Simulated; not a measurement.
**Zn3Co: a trial structure relaxed**

Aim: relax Zn3Co from this start, structure listed in a database for this formula (I4/mmm, No. 139), and see where it ends.

Computed with an electronic-structure code (DFT r2SCAN, scalar-relativistic, plane waves, PAW, unless a step's input says otherwise).

The structure is tetragonal, space group I4/mmm (No. 139). The conventional cell has a = 3.587 Å, b = 3.587 Å, c = 7.939 Å, α = 90.00°, β = 90.00°, γ = 90.00°. Around Zn (site symmetry -4m2) lie 8 Zn at 2.54 to 2.68 Å and 4 Co at 2.68 Å. Zn (site symmetry 4/mmm) has 4 Co at 2.54 Å and 8 Zn at 2.68 Å as nearest neighbours. Around Co (site symmetry 4/mmm) lie 12 Zn at 2.54 to 2.68 Å.

As a file:

```cif
data_structure
_symmetry_space_group_name_H-M 'I4/mmm'
_symmetry_Int_Tables_number 139
_cell_length_a 3.5872
_cell_length_b 3.5872
_cell_length_c 7.9393
_cell_angle_alpha 90.000
_cell_angle_beta 90.000
_cell_angle_gamma 90.000
_cell_volume 102.16
loop_
_atom_site_label
_atom_site_type_symbol
_atom_site_symmetry_multiplicity
_atom_site_Wyckoff_symbol
_atom_site_fract_x
_atom_site_fract_y
_atom_site_fract_z
_atom_site_occupancy
Zn1 Zn 4 d 0.00000 0.50000 0.25000 1
Zn2 Zn 2 b 0.50000 0.50000 0.00000 1
Co1 Co 2 a 0.00000 0.00000 0.00000 1
```

The structure above is the start of the run; the results belong to its end.

Formation energies count from the elements, computed with the same settings in runs not shown here.

| quantity | value |
| --- | --- |
| cell (conventional) | a = 3.584 Å, b = 3.584 Å, c = 7.917 Å, α = 90.00°, β = 90.00°, γ = 90.00° |
| space group | I4/mmm (No. 139) |
| volume | 12.71 Å³/atom |
| gap on the mesh | none (metal) |
| formation energy from the elements | -0.041 eV/atom |
| largest moment | 1.28 μB |

The space group stayed I4/mmm, and from the first guess the volume went from 12.77 to 12.71 Å³/atom. With -0.04 eV/atom it lies under the elements, which doesn't yet make it stable against other compounds of them. Other magnetic orders or occupations could lie lower; they were not searched in full.

Q: Write the input and the launch command of the relaxation that these results rest on.

The input that was run (others would do too):

Contents of input.yaml:

```yaml
crystal:
  lattice:
    - [-1.79358612, 1.79358612, 3.96965677]
    - [1.79358612, -1.79358612, 3.96965677]
    - [1.79358612, 1.79358612, -3.96965677]
  atoms:
    - { symbol: Zn, position: [0.75, 0.25, 0.5] }
    - { symbol: Zn, position: [0.25, 0.75, 0.5] }
    - { symbol: Zn, position: [0.5, 0.5, 0.0] }
    - { symbol: Co, position: [0.0, 0.0, 0.0], spin: 1.41 }
basis:
  ecutwfc: 500
kpoints:
  mp_grid: { grid: [18, 18, 18] }
hamiltonian:
  xc: r2scan
scf:
  occupations: { method: gaussian, width: 0.1 }
output:
  forces: true
  stress: true
  eigenvalues: true
  populations: true
magnetization:
  spin_polarized: true
relax:
  adjacent_minimum: "off"
  f_tol: 0.01
  max_steps: 80
  cell: { stress_tol: 0.05 }
```

Run with:

```sh
$ dft run input.yaml --threads 4 --pin off --max-ram 10240MiB --backend cpu --events-out ev --progress --plain --runs-dir out
```

Wall times with 4 atoms in the input: r2SCAN single point, 30 s; r2SCAN cell relaxation, 9.2 min. They ran on 4 threads of Intel Xeon Platinum 8259CL (Skylake/Cascade Lake). The times give a sense of scale, and aren't a controlled comparison. The hosts were shared, so the times are rough. The program was a development build.
